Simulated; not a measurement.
# PH (SMILES [PH]) at UPBE0/cc-pVDZ

Aim: the electronic atomisation energy of PH at UPBE0/cc-pVDZ, from 3 runs. 

The results are computed with an electronic-structure code.

57 further runs of the same task are left out: 57 set aside as unsound or not needed.

### 1 The molecule

The species is PH (2 atoms), meant as a triplet with charge 0. SMILES: `[PH]`. The coordinates come from a GFN2-xTB relaxation.

Bond lengths: P1–H2 1.399 Å.

### 2 The energy at UPBE0/cc-pVDZ

File run.yaml:

```yaml
crystal:
  periodic: [false, false, false]
  atoms:
    - {symbol: P, position_ang: [0.000000, 0.000000, 0.000000]}
    - {symbol: H, position_ang: [0.000000, 0.000000, 1.399070]}
basis:
  gaussian: {orbitals: cc-pVDZ}
magnetization: {spin_polarized: true, initial_magnetization: 2}
hamiltonian: {xc: {name: PBE0}}
accuracy: high
```

Command:

```
$ dft run run.yaml --threads 1 --pin off --max-ram 2610MiB --events-out events.jsonl --progress --plain --runs-dir runs
```

The log of the run:

```text
Warning: RAYON_NUM_THREADS=1 ignored (pool sized by the plan → 1); use --threads N
Functional definition: PBE0
  name "PBE0"
  parameter a = 0.25
  parameter kappa = 0.804
  parameter beta = 0.06672455060314922
  exchange = (1 - a)*pbe_x(kappa = kappa, mu = beta*pi^2/3) + a*exact_x
  correlation = pbe_c(beta = beta)
414 factors; integrals over basis functions are off by at most 2.8e-9 eV
mean field evaluation 1: about -9299.2631 eV, gradient 3.8e0 eV
mean field evaluation 2: about -9299.3806 eV, gradient 1.2e0 eV
mean field evaluation 4: about -9299.3939 eV, gradient 3.4e-1 eV
mean field evaluation 8: about -9299.3952 eV, gradient 4.2e-3 eV
mean field evaluation 16: about -9299.3952 eV, gradient 1.6e-8 eV
mean field -9299.39517531 eV, -341.7464693361 hartree, gradient 1.6e-8 eV, S^2 2.007415; 0 other end points of the search recorded, 0 dependent functions left out
reference -9299.39517691 eV, -341.7464693949 hartree; 9, 7 occupied and 14, 16 virtual orbitals, 414 factors
Total energy: -9299.39517691 eV, -341.7464693949 hartree
```

Wall time 1.1 s (1 thread of Arm Neoverse V1, shared host); peak memory 0.091 GiB.

### 3 The H atom

File run.yaml:

```yaml
crystal:
  periodic: [false, false, false]
  atoms:
    - symbol: H
      position_ang: [0.000000, 0.000000, 0.000000]
basis:
  gaussian:
    orbitals: cc-pVDZ
magnetization:
  spin_polarized: true
  initial_magnetization: 1
hamiltonian:
  xc: {name: PBE0}
accuracy: high
```

Run the same way, it converges to -0.50029 Eh (log not shown).

### 4 The P atom at the same level

File molecule.yaml:

```yaml
crystal:
  periodic: [false, false, false]
  atoms:
    - {symbol: P, position_ang: [0.000000, 0.000000, 0.000000]}
basis:
  gaussian:
    orbitals: cc-pVDZ
magnetization:
  spin_polarized: true
  initial_magnetization: 3
hamiltonian:
  xc: pbe0
accuracy: high
```

Run the same way, it converges to -341.13237 Eh (log not shown).

### 5 Results

Level: UPBE0/cc-pVDZ.

| quantity | value |
| --- | --- |
| molecule: total energy | -341.74647 Eh |
| molecule: ⟨S²⟩ | 2.007 |
| H atom: total energy | -0.50029 Eh |
| H atom: ⟨S²⟩ | 0.750 |
| P atom: total energy | -341.13237 Eh |
| P atom: ⟨S²⟩ | 3.750 |
| electronic atomisation energy | 3.097 eV |

**Reading.** Taking the molecule apart into free atoms costs 3.10 eV (71 kcal/mol), before zero-point energy and without spin-orbit coupling.
